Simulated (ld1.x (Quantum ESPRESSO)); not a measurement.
# A PAW potential for indium, from input to tests

Aim: build the potential from the settings below, then test how well it stands in for the atom: other configurations, scattering, ghost states and the plane-wave cutoff that it needs.

Method: ld1.x (Quantum ESPRESSO) 7.5, LDA (PW92), scalar-relativistic.

**1. The design**

Typed settings, in words:

```
element                 : indium (In, Z = 49)
type                    : PAW
frozen core             : [Kr]
valence charge          : 13
reference configuration : 4d10 5s2 5p1
partial waves           : 5s (bound): rcut 2.05, rcutus 2.45 bohr; 5s channel at 0.55 Ry: rcut 2.05, rcutus 2.45 bohr; 5p (bound): rcut 2.00, rcutus 2.45 bohr; 5p channel at 2.75 Ry: rcut 2.00, rcutus 2.45 bohr; 4d (bound): rcut 1.00, rcutus 1.40 bohr; 4d channel at 0.4 Ry: rcut 1.00, rcutus 1.40 bohr
local potential         : all-electron potential smoothed inside 1.58 bohr (lloc = -1)
core correction         : not asked for
augmentation charge     : BG, radius 1.00 bohr
```

**2. Generating the potential**

File In.in:

```
 &input
   title='In', zed=49., rel=1, dft='PW', iswitch=3,
   config='[Kr] 4d10 5s2 5p1',
   nld=3, rlderiv=2.65, eminld=-3.0, emaxld=5.0, deld=0.02
 /
 &inputp
   pseudotype=3, lpaw=.true., tm=.true., lloc=-1, rcloc=1.58,
   nlcc=.false.,
   which_augfun='BG', rmatch_augfun=1.00,
   file_pseudopw='In.UPF', file_wfcaegen='ae.wfc', file_wfcncgen='nc.wfc', file_beta='beta', file_chi='chi', file_wfcusgen='us.wfc'
 /
6
5S  1  0   2.00   0.00  2.05  2.45  0.0
5S  1  0   0.00   0.55  2.05  2.45  0.0
5P  2  1   1.00   0.00  2.00  2.45  0.0
5P  2  1   0.00   2.75  2.00  2.45  0.0
4D  3  2  10.00   0.00  1.00  1.40  0.0
4D  3  2   0.00   0.40  1.00  1.40  0.0
 &test
   configts(1)='4d10 5s2 5p1'
 /
```

Command:

```sh
$ ld1.x < In.in > In.out
```

Output in In.out (without the banner and most projector matrices):

```text
     Program LD1 v.7.5
     --------------------------- All-electron run ----------------------------

     In
     scalar relativistic calculation

     atomic number is 49.00
     dft =PW   lsd =0 sic =0 latt =0  beta=0.20 tr2=1.0E-14
     Exchange-correlation= PW
                           (   1   4   0   0   0   0   0)
     mesh =1241 r(mesh) = 100.30140 a.u. xmin = -7.00 dx = 0.01250
     1 Ry =  13.60569312 eV, c = 137.03599908

     n l     nl                  e(Ry)          e(Ha)          e(eV)
     1 0     1S 1( 2.00)     -2037.4661     -1018.7331    -27721.1385
     2 0     2S 1( 2.00)      -305.1342      -152.5671     -4151.5617
     2 1     2P 1( 6.00)      -274.0455      -137.0228     -3728.5796
     3 0     3S 1( 2.00)       -57.8624       -28.9312      -787.2575
     3 1     3P 1( 6.00)       -47.6810       -23.8405      -648.7324
     4 0     4S 1( 2.00)        -8.7807        -4.3903      -119.4670
     4 1     4P 1( 6.00)        -5.7367        -2.8684       -78.0519
     3 2     3D 1(10.00)       -31.8253       -15.9126      -433.0051
     4 2     4D 1(10.00)        -1.3757        -0.6879       -18.7175
     5 0     5S 1( 2.00)        -0.6234        -0.3117        -8.4820
     5 1     5P 1( 1.00)        -0.1983        -0.0992        -2.6980

     final scf error:  9.3E-15 reached in  29 iterations

     Etot =  -11752.893633 Ry,   -5876.446817 Ha, -159906.264078 eV

     Ekin =   12247.002602 Ry,    6123.501301 Ha,  166628.959076 eV
     Encl =  -28428.151420 Ry,  -14214.075710 Ha, -386784.704277 eV
     Eh   =    4736.769573 Ry,    2368.384786 Ha,   64447.033201 eV
     Exc  =    -308.514387 Ry,    -154.257194 Ha,   -4197.552077 eV

     normalization and overlap integrals

     s(1S/1S) =  1.000000  <r> =   0.0297  <r2> =    0.0012  r(max) =   0.0192
     s(2S/2S) =  1.000000  <r> =   0.1286  <r2> =    0.0195  r(max) =   0.1090
     s(2P/2P) =  1.000000  <r> =   0.1122  <r2> =    0.0154  r(max) =   0.0870
     s(3S/3S) =  1.000000  <r> =   0.3492  <r2> =    0.1395  r(max) =   0.3153
     s(3P/3P) =  1.000000  <r> =   0.3476  <r2> =    0.1403  r(max) =   0.3075
     s(4S/4S) =  1.000000  <r> =   0.8476  <r2> =    0.8141  r(max) =   0.7658
     s(4P/4P) =  1.000000  <r> =   0.9216  <r2> =    0.9730  r(max) =   0.8152
     s(3D/3D) =  1.000000  <r> =   0.3246  <r2> =    0.1252  r(max) =   0.2581
     s(4D/4D) =  1.000000  <r> =   1.1851  <r2> =    1.6911  r(max) =   0.9354
     s(5S/5S) =  1.000000  <r> =   2.5935  <r2> =    7.7315  r(max) =   2.1344
     s(5P/5P) =  1.000000  <r> =   3.6762  <r2> =   15.9915  r(max) =   2.8453

     ------------------------ End of All-electron run ------------------------

     --------------------- Generating PAW atomic setup --------------------

      Generating local potential from pseudized AE potential:
      Matching radius rcloc =   1.5800

      Local pseudo, rcloc= 1.581 Estimated cut-off energy=    10.03 Ry

      Computing core charge for PAW:

       r > 0.68 : true rho core
       r < 0.68 : rho core = a sin(br)/r    a=  23.11  b=   3.08

      Integrated core pseudo-charge :  11.23
      Wfc-us  5S rcutus= 2.480  Estimated cut-off energy=     7.59 Ry
      Wfc-us  5S rcutus= 2.480  Estimated cut-off energy=    10.38 Ry
      Wfc-us  5P rcutus= 2.480  Estimated cut-off energy=    11.89 Ry
      Wfc-us  5P rcutus= 2.480  Estimated cut-off energy=    38.92 Ry
      Wfc-us  4D rcutus= 1.395  Estimated cut-off energy=    59.66 Ry
      Wfc-us  4D rcutus= 1.395  Estimated cut-off energy=    70.52 Ry

     Required augmentation: BG   radius:    1.000000
     Message from routine us2paw:
     WARNING: using Bloechl style augmentation functions is not a good idea, as analytical overlap are not implemented in pwscf: use BESSEL or GAUSS instead.
     Message from routine us2paw:
     WARNING: using Bloechl style augmentation functions is not a good idea, as analytical overlap are not implemented in pwscf: use BESSEL or GAUSS instead.
     Message from routine us2paw:
     WARNING: using Bloechl style augmentation functions is not a good idea, as analytical overlap are not implemented in pwscf: use BESSEL or GAUSS instead.
     Message from routine us2paw:
     WARNING: using Bloechl style augmentation functions is not a good idea, as analytical overlap are not implemented in pwscf: use BESSEL or GAUSS instead.
     [... 1 repeated line left out ...]
     WARNING: using Bloechl style augmentation functions is not a good idea, as analytical overlap are not implemented in pwscf: use BESSEL or GAUSS instead.
     [... 1 repeated line left out ...]
     WARNING: using Bloechl style augmentation functions is not a good idea, as analytical overlap are not implemented in pwscf: use BESSEL or GAUSS instead.
     [... 1 repeated line left out ...]
     WARNING: using Bloechl style augmentation functions is not a good idea, as analytical overlap are not implemented in pwscf: use BESSEL or GAUSS instead.
     [... 1 repeated line left out ...]
     WARNING: using Bloechl style augmentation functions is not a good idea, as analytical overlap are not implemented in pwscf: use BESSEL or GAUSS instead.
     [... 1 repeated line left out ...]
     WARNING: using Bloechl style augmentation functions is not a good idea, as analytical overlap are not implemented in pwscf: use BESSEL or GAUSS instead.
     [... 1 repeated line left out ...]
     WARNING: using Bloechl style augmentation functions is not a good idea, as analytical overlap are not implemented in pwscf: use BESSEL or GAUSS instead.
     [... 1 repeated line left out ...]
     WARNING: using Bloechl style augmentation functions is not a good idea, as analytical overlap are not implemented in pwscf: use BESSEL or GAUSS instead.
     [... 1 repeated line left out ...]
     WARNING: using Bloechl style augmentation functions is not a good idea, as analytical overlap are not implemented in pwscf: use BESSEL or GAUSS instead.
     [... 1 repeated line left out ...]
     WARNING: using Bloechl style augmentation functions is not a good idea, as analytical overlap are not implemented in pwscf: use BESSEL or GAUSS instead.
     [... 1 repeated line left out ...]
     WARNING: using Bloechl style augmentation functions is not a good idea, as analytical overlap are not implemented in pwscf: use BESSEL or GAUSS instead.
     [... 1 repeated line left out ...]
     WARNING: using Bloechl style augmentation functions is not a good idea, as analytical overlap are not implemented in pwscf: use BESSEL or GAUSS instead.
     [... 1 repeated line left out ...]
     WARNING: using Bloechl style augmentation functions is not a good idea, as analytical overlap are not implemented in pwscf: use BESSEL or GAUSS instead.
     [... 1 repeated line left out ...]
     WARNING: using Bloechl style augmentation functions is not a good idea, as analytical overlap are not implemented in pwscf: use BESSEL or GAUSS instead.
     [... 1 repeated line left out ...]
     WARNING: using Bloechl style augmentation functions is not a good idea, as analytical overlap are not implemented in pwscf: use BESSEL or GAUSS instead.
     [... 1 repeated line left out ...]
     WARNING: using Bloechl style augmentation functions is not a good idea, as analytical overlap are not implemented in pwscf: use BESSEL or GAUSS instead.
     [... 1 repeated line left out ...]
     WARNING: using Bloechl style augmentation functions is not a good idea, as analytical overlap are not implemented in pwscf: use BESSEL or GAUSS instead.
     [... 1 repeated line left out ...]
     WARNING: using Bloechl style augmentation functions is not a good idea, as analytical overlap are not implemented in pwscf: use BESSEL or GAUSS instead.
     [... 1 repeated line left out ...]
     WARNING: using Bloechl style augmentation functions is not a good idea, as analytical overlap are not implemented in pwscf: use BESSEL or GAUSS instead.
     [... 1 repeated line left out ...]
     WARNING: using Bloechl style augmentation functions is not a good idea, as analytical overlap are not implemented in pwscf: use BESSEL or GAUSS instead.
     [... 1 repeated line left out ...]
     WARNING: using Bloechl style augmentation functions is not a good idea, as analytical overlap are not implemented in pwscf: use BESSEL or GAUSS instead.
     [... 1 repeated line left out ...]
     WARNING: using Bloechl style augmentation functions is not a good idea, as analytical overlap are not implemented in pwscf: use BESSEL or GAUSS instead.
     Gaussians generated with zeta:    30.250000

     Estimated PAW energy = -400.115373 Ryd

     The PAW screened D coefficients
     2.44132     2.18839     0.00000     0.00000     0.00000     0.00000
     2.18839     1.97648     0.00000     0.00000     0.00000     0.00000
     0.00000     0.00000     0.34951    -0.41446     0.00000     0.00000
     0.00000     0.00000    -0.41446     0.16233     0.00000     0.00000
     0.00000     0.00000     0.00000     0.00000    -1.97030    -1.24823
     0.00000     0.00000     0.00000     0.00000    -1.24823    -0.78493

     The PAW descreened D coefficients (US)
    -3.19012    -2.77590     0.00000     0.00000     0.00000     0.00000
    -2.77590    -2.42355     0.00000     0.00000     0.00000     0.00000
     0.00000     0.00000    -0.44573     2.19376     0.00000     0.00000
     0.00000     0.00000     2.19376    -2.57764     0.00000     0.00000
     0.00000     0.00000     0.00000     0.00000     0.74458     0.65328
     0.00000     0.00000     0.00000     0.00000     0.65328     0.55306

     ------------------- End of pseudopotential generation -------------------

     [... the all-electron block is printed once more ...]


     Computing logarithmic derivative in   2.65634
     Computing logarithmic derivative in   2.65634
     Computing the partial wave expansion
     R is outside the sphere for l=    0 j= 0.00
     R is outside the sphere for l=    0 j= 0.00
     R is outside the sphere for l=    1 j= 0.00
     R is outside the sphere for l=    1 j= 0.00
     R is outside the sphere for l=    2 j= 0.00
     R is outside the sphere for l=    2 j= 0.00

     ---------------------- Testing the pseudopotential ----------------------

     In
     scalar relativistic calculation

     atomic number is 49.00   valence charge is 13.00
     dft = SLA  PW   NOGX NOGC   lsd =0 sic =0 latt =0  beta=0.20 tr2=1.0E-14
     mesh =1241 r(mesh) = 100.30140 xmin = -7.00 dx = 0.01250

     n l     nl             e AE (Ry)        e PS (Ry)    De AE-PS (Ry)
     3 2     4D   1(10.00)       -1.37571       -1.37573        0.00002
     1 0     5S   1( 2.00)       -0.62342       -0.62342        0.00000
     2 1     5P   1( 1.00)       -0.19830       -0.19830        0.00000

     eps = 1.1E-16  iter =  8

     Etot =  -11752.893633 Ry,   -5876.446817 Ha, -159906.264078 eV
     Etotps =  -400.115435 Ry,    -200.057717 Ha,   -5443.847820 eV

     Ekin =     221.614214 Ry,     110.807107 Ha,    3015.214986 eV
     Encl =    -416.499942 Ry,    -208.249971 Ha,   -5666.770395 eV
     Ehrt =     103.284530 Ry,      51.642265 Ha,    1405.257623 eV
     Ecxc =    -308.514237 Ry,    -154.257119 Ha,   -4197.550034 eV

     ---------------------- End of pseudopotential test ----------------------
```

It took 1.8 s on 1 thread of Neoverse-V2, shared host. This counts the later configuration tests of the new file too.

All-electron and pseudo partial waves u(r) = r·R(r), from the program's wave files:

```tsv
r (bohr)	4d AE	4d PS	5s AE	5s PS
0.123	-0.3608	0.0081	-0.0787	0.0720
0.245	-0.4849	0.0597	0.2082	0.1425
0.368	-0.1261	0.1802	0.0713	0.2119
0.490	0.3257	0.3621	-0.1784	0.2782
0.613	0.6788	0.5749	-0.3150	0.3419
0.735	0.8868	0.7680	-0.3086	0.4012
0.858	0.9765	0.9029	-0.2050	0.4565
0.980	0.9839	0.9576	-0.0564	0.5064
1.103	0.9421	0.9398	0.1033	0.5515
1.225	0.8744	0.8760	0.2511	0.5906
1.348	0.7947	0.7948	0.3795	0.6243
1.470	0.7131	0.7131	0.4830	0.6520
1.593	0.6333	0.6333	0.5637	0.6740
1.715	0.5593	0.5593	0.6222	0.6900
1.838	0.4910	0.4910	0.6623	0.7006
1.960	0.4301	0.4301	0.6860	0.7055
2.083	0.3754	0.3754	0.6969	0.7051
2.205	0.3274	0.3274	0.6969	0.6995
2.328	0.2848	0.2848	0.6885	0.6890
2.450	0.2478	0.2478	0.6736	0.6736
2.573	0.2151	0.2151	0.6536	0.6536
2.695	0.1869	0.1869	0.6300	0.6300
2.818	0.1621	0.1621	0.6035	0.6035
2.940	0.1407	0.1407	0.5756	0.5756
3.063	0.1219	0.1219	0.5464	0.5464
3.185	0.1058	0.1058	0.5171	0.5171
```

(Continued in part 2 of 2.)
